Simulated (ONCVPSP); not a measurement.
# Pseudopotential generation for gallium: ONCV, LDA (Perdew-Wang 92)

Do these settings give a usable potential? It is generated, then checked for transferability, scattering, ghosts and hardness.

Method: ONCVPSP 4.0.1.1 (patched build), LDA (Perdew-Wang 92), scalar-relativistic.

## (1) The design

The settings as typed:

```json
{
  "element": "gallium (Ga, Z = 31)",
  "type": "optimised norm-conserving Vanderbilt (ONCV)",
  "frozen core": "[Ar]",
  "valence charge": "13",
  "reference configuration": "3d10 4s1.5 4p1.5",
  "partial waves": "4s: rc 1.90 bohr, ncon 4, nbas 8, qcut 3.5 1/bohr, 2 projectors, debl 1.6 Ha; 4p: rc 2.25 bohr, ncon 4, nbas 8, qcut 3.7 1/bohr, 3 projectors, debl 1.3 Ha; 3d: rc 0.90 bohr, ncon 4, nbas 9, qcut 18.7 1/bohr, 2 projectors, debl 3.8 Ha",
  "local potential": "polynomial inside 0.60 bohr (lpopt 3, dvloc0 0 Ha)",
  "core correction": "Teter function, fcfact 1.75, rcfact 1.6"
}
```

An earlier all-electron run gives the scale for the radii.

All-electron outer shells of the reference configuration (LDA (PZ), scalar-relativistic, ld1.x):

```
shell  level (eV)  outermost node (bohr)  outermost maximum (bohr)
   3s     -148.42                   0.27                      0.56
   3p      -99.64                   0.24                      0.56
   3d      -20.36                      –                      0.53
   4s       -9.75                   0.81                      1.87
   4p       -3.14                   0.87                      2.47
```

## (2) Generating the potential

Input file Ga.dat:

```
# ATOM AND REFERENCE CONFIGURATION
# atsym  z   nc   nv     iexc    psfile
  Ga 31.00    5    3  -001012      upf
#
#   n    l    f
    1    0    2.00
    2    0    2.00
    2    1    6.00
    3    0    2.00
    3    1    6.00
    3    2   10.00
    4    0    1.50
    4    1    1.50
#
# PSEUDOPOTENTIAL AND OPTIMIZATION
# lmax
    2
#
#   l,   rc,      ep,       ncon, nbas, qcut
    0    1.90    0.00    4    8    3.50
    1    2.25    0.00    4    8    3.70
    2    0.90    0.00    4    9   18.70
#
# LOCAL POTENTIAL
# lloc, lpopt,  rc(5),   dvloc0
    4    3    0.60    0.00
#
# VANDERBILT-KLEINMAN-BYLANDER PROJECTORs
# l, nproj, debl
    0    2    1.60
    1    3    1.30
    2    2    3.80
#
# MODEL CORE CHARGE
# icmod, fcfact, rcfact
    3    1.75    1.60
#
# LOG DERIVATIVE ANALYSIS
# epsh1, epsh2, depsh
   -2.00    5.00    0.02
#
# OUTPUT GRID
# rlmax, drl
    6.00    0.01
#
# TEST CONFIGURATIONS
# ncnf
    4
# nvcnf
#   n    l    f
    3
    3    2   10.00
    4    0    2.00
    4    1    1.00
#
    3
    3    2   10.00
    4    0    2.00
    4    1    0.00
#
    3
    3    2   10.00
    4    0    1.00
    4    1    0.00
#
    3
    3    2    9.00
    4    0    0.00
    4    1    0.00
#
```

The run is started by

```sh
$ oncvpsp.x < Ga.dat > Ga.out
```

The output, Ga.out (without the consistency checks and plot data):

```text
ONCVPSP  (Optimized Norm-Conservinng Vanderbilt PSeudopotential)
scalar-relativistic version 4.0.1.1, modified

#   n    l    f        energy (Ha)
    1    0    2.00    -3.7527213E+02
    2    0    2.00    -4.6341387E+01
    2    1    6.00    -4.0393494E+01
    3    0    2.00    -5.4545079E+00
    3    1    6.00    -3.6619847E+00
    3    2   10.00    -7.4859112E-01
    4    0    1.50    -3.5823724E-01
    4    1    1.50    -1.1508793E-01

Reference configufation results
  iterations    28
  all-electron total energy (Ha)   -1.94100201D+03

Begin loop to  construct optimized pseudo wave functions
and semi-local pseudopoentials for all angular momenta

   Wellstate for l =  0  n =  5
     eigenvalue =   1.2418
     asymptotic potential =   1.7418
     half-point radius =  3.0119

Calculating optimized projector #   1

 for l=   0

    Fraction of norm inside rc  0.365941
    Optimizing pswf for qcut=   3.50 a_B^-1,  ecut=   6.14 Ha
    Residual kinetic energy error=  1.97D-03 Ha

    Energy error per electron        Cutoff
         Ha          eV             Ha
         0.01000     0.27211        4.37
         0.00100     0.02721        7.88
         0.00010     0.00272       41.16
         0.00001     0.00027       49.80

Calculating optimized projector #   2

 for l=   0

    Fraction of norm inside rc  0.229852
    Optimizing pswf for qcut=   3.50 a_B^-1,  ecut=   6.14 Ha
    Residual kinetic energy error=  1.21D-02 Ha

    Energy error per electron        Cutoff
         Ha          eV             Ha
         0.01000     0.27211        6.29
         0.00100     0.02721       12.70
         0.00010     0.00272       37.31
         0.00001     0.00027       63.91

   Wellstate for l =  1  n =  6
     eigenvalue =   1.1849
     asymptotic potential =   1.6849
     half-point radius =  5.5739

   Wellstate for l =  1  n =  6
     eigenvalue =   2.4849
     asymptotic potential =   2.9849
     half-point radius =  3.8533

Calculating optimized projector #   1

 for l=   1

    Fraction of norm inside rc  0.258645
    Optimizing pswf for qcut=   3.71 a_B^-1,  ecut=   6.87 Ha
    Residual kinetic energy error=  1.21D-04 Ha

    Energy error per electron        Cutoff
         Ha          eV             Ha
         0.01000     0.27211        1.43
         0.00100     0.02721        2.92
         0.00010     0.00272        7.42
         0.00001     0.00027       34.12

Calculating optimized projector #   2

 for l=   1

    Fraction of norm inside rc  0.135326
    Optimizing pswf for qcut=   3.71 a_B^-1,  ecut=   6.87 Ha
    Residual kinetic energy error=  7.02D-04 Ha

    Energy error per electron        Cutoff
         Ha          eV             Ha
         0.01000     0.27211        2.78
         0.00100     0.02721        6.36
         0.00010     0.00272       13.23
         0.00001     0.00027       27.23

Calculating optimized projector #   3

 for l=   1

    Fraction of norm inside rc  0.161185
    Optimizing pswf for qcut=   3.71 a_B^-1,  ecut=   6.87 Ha
    Residual kinetic energy error=  9.91D-03 Ha

    Energy error per electron        Cutoff
         Ha          eV             Ha
         0.01000     0.27211        6.72
         0.00100     0.02721       12.72
         0.00010     0.00272       56.13
         0.00001     0.00027       67.81

   Wellstate for l =  2  n =  5
     eigenvalue =   3.0514
     asymptotic potential =   3.5514
     half-point radius =  2.6400

Calculating optimized projector #   1

 for l=   2

    Fraction of norm inside rc  0.676598
    Optimizing pswf for qcut=  18.70 a_B^-1,  ecut= 174.77 Ha
    Residual kinetic energy error=  4.40D-07 Ha

    Energy error per electron        Cutoff
         Ha          eV             Ha
         0.01000     0.27211      108.98
         0.00100     0.02721      129.70
         0.00010     0.00272      146.09
         0.00001     0.00027      158.77

Calculating optimized projector #   2

 for l=   2

    Fraction of norm inside rc  0.050008
    Optimizing pswf for qcut=  18.70 a_B^-1,  ecut= 174.77 Ha
    Residual kinetic energy error=  4.64D-07 Ha

    Energy error per electron        Cutoff
         Ha          eV             Ha
         0.01000     0.27211       97.28
         0.00100     0.02721      122.66
         0.00010     0.00272      142.39
         0.00001     0.00027      157.85

Construct Vanderbilt / Kleinmman-Bylander projectors

B matrix Hermiticity error, ll=   0
   1   2    1.1002E-04

  Orthonormal projector coefficients  1.2547E+01  9.1933E-01

B matrix Hermiticity error, ll=   1
   1   2   -4.0951E-05
   1   3   -9.3410E-05
   2   3   -5.9115E-05

  Orthonormal projector coefficients  1.0671E+01  2.6146E+00  3.7794E-01

B matrix Hermiticity error, ll=   2
   1   2   -5.3763E-04

  Orthonormal projector coefficients -1.5992E+01 -3.6399E+00

Model core correction analysis
  based on d2Exc/dn_idn_j

d2excae - all-electron derivatives

   -2.984196D-02   -6.540838D-03   -2.945331D-03
   -6.540098D-03   -3.029153D-02   -2.336079D-02
   -2.945115D-03   -2.335929D-02   -2.627379D-02

d2excps - pseudofunction derivatives with no core correction

   -5.022490D-02   -7.503274D-03   -3.185419D-03
   -7.502530D-03   -3.117542D-02   -2.375835D-02
   -3.185230D-03   -2.375700D-02   -2.643591D-02

rms 2nd derivative error    6.819546E-03

rmatch, rhocmatch    0.7841   15.3802

Teter function model core charge with specified parameters

d2excps - pseudofunction derivatives with core correction

   -4.075599D-02   -6.692857D-03   -2.912116D-03
   -6.692079D-03   -3.070003D-02   -2.358054D-02
   -2.911902D-03   -2.357915D-02   -2.636830D-02

rms 2nd derivative error    3.642907E-03

Pseudoatom total energy  -77.363484

Diagnostic tests using Vanderbilt-Kleinman-Bylander pseudopotentials
  1 or more projectors used as specified by nproj input data

   l    rcore       rmatch      e in        delta e   norm test  slope test

   0   1.9004948   1.9581979  -0.3582372  -0.0000015   1.0000295   1.0000597
   0   1.9004948   1.9581979   1.2417628   0.0000006   1.0001758   1.0001758

   1   2.2605188   2.3291530  -0.1150879   0.0000001   1.0000167   1.0000019
   1   2.2605188   2.3291530   1.1849121   0.0000001   1.0001265   1.0001265
   1   2.2605188   2.3291530   2.4849121   0.0000289   1.0001282   1.0001282

   2   0.9051427   0.9326248  -0.7485911  -0.0000190   1.0001838   1.0001955
   2   0.9051427   0.9326248   3.0514089   0.0000081   1.0005174   1.0005174

 Testing for bound ghosts
   n   l    E NL Schr. Eq   E Basis Diag.   E Cutoff

       0                       -9.096256     72.18  WARNING - GHOST(-)
   1   0       -0.358239       -0.353378     72.18

   2   1       -0.115088       -0.103949     76.96

   3   2       -0.748610       -0.736017    540.77

 Testing for highly-localized positive-energy ghosts
       l    <radius>/rc     E Basis Diag.   E Cutoff

       1        0.212979        2.069654     76.96  WARNING - GHOST(+)

Test configuration 0

   n   l     f        eae           eps        diff
   1   0  2.0000 -375.27212750
   2   0  2.0000  -46.34138732
   2   1  6.0000  -40.39349447
   3   0  2.0000   -5.45450793
   3   1  6.0000   -3.66198467
   3   2 10.0000   -0.74859112   -0.74861010   -1.90D-05
   4   0  1.5000   -0.35823724   -0.35823877   -1.53D-06
   4   1  1.5000   -0.11508793   -0.11508782    1.10D-07

    Total energies and differences
      AE_ref= -1.94100201D+03  AE_tst= -1.94100201D+03  dif=  0.00D+00
      PS_ref= -7.73634840D+01  PS_tst= -7.73634840D+01  dif= -2.27D-13
      PSP excitation error=  2.27D-13

Test configuration 1

   n   l     f        eae           eps        diff
   1   0  2.0000 -375.23552841
   2   0  2.0000  -46.30634082
   2   1  6.0000  -40.35840439
   3   0  2.0000   -5.41814329
   3   1  6.0000   -3.62566127
   3   2 10.0000   -0.71319787   -0.71338102   -1.83D-04
   4   0  2.0000   -0.33700069   -0.33698189    1.88D-05
   4   1  1.0000   -0.10043957   -0.10043781    1.76D-06

    Total energies and differences
      AE_ref= -1.94100201D+03  AE_tst= -1.94112195D+03  dif= -1.20D-01
      PS_ref= -7.73634840D+01  PS_tst= -7.74834302D+01  dif= -1.20D-01
      PSP excitation error=  6.73D-06

Test configuration 2

   n   l     f        eae           eps        diff
   1   0  2.0000 -375.54539847
   2   0  2.0000  -46.61323029
   2   1  6.0000  -40.66569455
   3   0  2.0000   -5.72570955
   3   1  6.0000   -3.93332765
   3   2 10.0000   -1.02004809   -1.01882699    1.22D-03
   4   0  2.0000   -0.61200832   -0.61208528   -7.70D-05

    Total energies and differences
      AE_ref= -1.94100201D+03  AE_tst= -1.94090577D+03  dif=  9.62D-02
      PS_ref= -7.73634840D+01  PS_tst= -7.72671993D+01  dif=  9.63D-02
      PSP excitation error= -4.36D-05

Test configuration 3

   n   l     f        eae           eps        diff
   1   0  2.0000 -375.99646883
   2   0  2.0000  -47.05440791
   2   1  6.0000  -41.10772807
   3   0  2.0000   -6.17060971
   3   1  6.0000   -4.37812580
   3   2 10.0000   -1.46049178   -1.45663538    3.86D-03
   4   0  1.0000   -0.97284790   -0.97332475   -4.77D-04

    Total energies and differences
      AE_ref= -1.94100201D+03  AE_tst= -1.94011573D+03  dif=  8.86D-01
      PS_ref= -7.73634840D+01  PS_tst= -7.64768214D+01  dif=  8.87D-01
      PSP excitation error= -3.87D-04

Test configuration 4

psatom: WARNING lschvkbb convergence error n,l,iter=   2   1   3
ea(ii),et,emin,emax -1.150878E-01 -1.265966E-01 -1.265966E-01 -1.265966E-01
run_config: WARNING for fully non-local PS atom, stg. 1
 WARNING no output for configuration 5
```

Run time: 6 s. Hardware: 1 thread of Neoverse-N1, shared host.

All-electron and pseudo partial waves u(r) = r·R(r), from the program's wave files:

```tsv
r (bohr)	4p AE	4p PS
0.113	0.1309	0.0031
0.225	0.0140	0.0122
0.338	-0.1426	0.0270
0.450	-0.2149	0.0469
0.563	-0.2063	0.0723
0.675	-0.1477	0.1025
0.788	-0.0644	0.1379
0.900	0.0258	0.1770
1.013	0.1151	0.2192
1.125	0.1971	0.2625
1.238	0.2712	0.3064
1.350	0.3352	0.3497
1.463	0.3905	0.3923
1.575	0.4364	0.4326
1.688	0.4746	0.4698
1.800	0.5052	0.5018
1.913	0.5294	0.5278
2.025	0.5475	0.5471
2.138	0.5607	0.5607
2.250	0.5693	0.5693
2.363	0.5741	0.5741
2.475	0.5754	0.5754
2.588	0.5738	0.5738
2.700	0.5698	0.5698
2.813	0.5636	0.5636
2.925	0.5556	0.5556
```

Densities times 4π (e/bohr³); a dash where the program caps the true core:

```tsv
r (bohr)	pseudo valence	true core	model core
0.113	3.542	–	26.23
0.338	65.18	110.1	21.36
0.563	42.39	45.38	14.05
0.788	15.06	15.05	7.329
1.013	6.038	3.921	2.923
1.238	2.669	0.9549	0.8338
1.463	1.364	0.2297	0.1469
1.688	0.8025	0.05556	0.01004
1.913	0.5169	0.01361	5.896e-05
2.138	0.351	0.00338	0.0005276
2.363	0.2455	0.0008505	7.623e-05
2.588	0.1748	0.0002166	8.762e-06
2.813	0.1259	5.576e-05	2.278e-05
```

## (3) The configuration tests of the same run

1 test gave no usable energy difference (3d9 4s0 4p0).

The tests as a table, with energies relative to 3d10 4s1.5 4p1.5.

```csv
valence configuration,charge,ΔE all-electron (eV),error AE − PS (meV)
3d10 4s2 4p1,0,-3.264,+0.2
3d10 4s2 4p0,+1,2.619,-1.2
3d10 4s1 4p0,+2,24.117,-11
```

## (4) Logarithmic derivatives

Taken from the files of the generation run. The phase is arctan(r·R′/R) of the radial function R, unwrapped, with energies in Ha. A pole is an energy at which the radial function vanishes at the test radius. The pseudo phase is shifted by a multiple of π to meet the all-electron one at the reference energy. Levels narrower than the energy grid can be missing from the poles. The last column is the largest difference on the grid between −0.5 and +0.5 Ha.

| channel | radius (bohr) | reference (Ha) | poles AE | poles PS | window around the reference with phases within 0.05 rad (Ha) | largest difference near zero (rad) |
| --- | --- | --- | --- | --- | --- | --- |
| s | 1.92 | -0.36 | 1.57 | 1.57 | below 3.7 | 0.000 |
| p | 2.29 | -0.12 | 1.22 | 1.22, 2.08 | below 2.1 | 0.000 |
| d | 0.92 | -0.75 | 1.73 | 1.73 | the whole range | 0.000 |

Phases (rad) along the scan:

```tsv
E (Ha)	s AE	s PS	p AE	p PS
-1.98	1.068	1.067	1.252	1.251
-1.62	0.931	0.930	1.195	1.194
-1.26	0.674	0.673	1.101	1.100
-0.90	0.157	0.157	0.917	0.917
-0.54	-0.559	-0.560	0.458	0.458
-0.18	-1.023	-1.023	-0.522	-0.522
0.18	-1.254	-1.254	-1.135	-1.135
0.54	-1.383	-1.383	-1.373	-1.373
0.90	-1.467	-1.467	-1.496	-1.496
1.26	-1.528	-1.528	-1.579	-1.579
1.62	-1.577	-1.577	-1.650	-1.650
1.98	-1.622	-1.622	-1.726	-1.726
2.34	-1.665	-1.666	-1.834	-4.976
2.70	-1.714	-1.716	-2.044	-5.185
3.06	-1.772	-1.778	-2.673	-5.813
3.42	-1.853	-1.871	-3.859	-6.999
3.78	-1.982	-2.038	-4.307	-7.447
4.14	-2.235	-2.448	-4.467	-7.608
4.50	-2.824	-3.464	-4.549	-7.690
4.86	-3.686	-4.160	-4.600	-7.742
```

## (5) Convergence and ghost test

Read off the output, the cutoffs (Ha) at which the residual kinetic energy of the hardest occupied pseudo-wave falls to 1 and 0.1 mHa per electron: 130 Ha and 146 Ha.

The program's own ghost test: GHOST(-) flagged for s at -247.5 eV; GHOST(+) flagged for p at 56.3 eV.

Cutoff (Ha) at which the first wave of each channel reaches a given error (Ha per electron):

```tsv
error	s	p	d
1.0e-02	4.4	1.4	109.0
3.2e-03	5.6	1.9	119.9
1.0e-03	7.9	2.9	129.7
3.2e-04	23.2	5.5	137.8
1.0e-04	41.2	7.4	146.1
3.2e-05	46.2	19.2	152.9
1.0e-05	49.8	34.1	158.8
```

## (6) Results

| quantity | value |
| --- | --- |
| cutoffs for 1 and 0.1 mHa per electron, occupied waves | 130 Ha and 146 Ha |
| bound ghosts | s at -247.52 eV |
| GHOST(+) flags | p at 56 eV |
| largest test error (AE − PS) | -11 meV, for 3d10 4s1 4p0 (1 test unsolved) |
| largest phase difference near zero energy, channels read | 0.000 rad |
| rms error of d²Exc/dn², without and with the model core | 6.82 and 3.64 mHa |

A bound ghost (s) makes it unfit for use: electrons can fall into a state that the atom doesn't have. The worst unpolarised test, 3d10 4s1 4p0, is off by 11 meV on 24.1 eV; by total energies transferability rates as good where solved. Atomic tests can pass in spite of a ghost, since they solve only for the levels asked. Of the tests 1 gave no usable energy difference, which is a warning in itself. The potential is very hard: the looser tolerance needs 130 Ha. At the looser tolerance the 3d wave is the slowest; 4s needs 8 Ha. Near zero energy the phases of the channels with partial waves agree within 0.001 rad. The program also flags highly localised states, GHOST(+) (p).
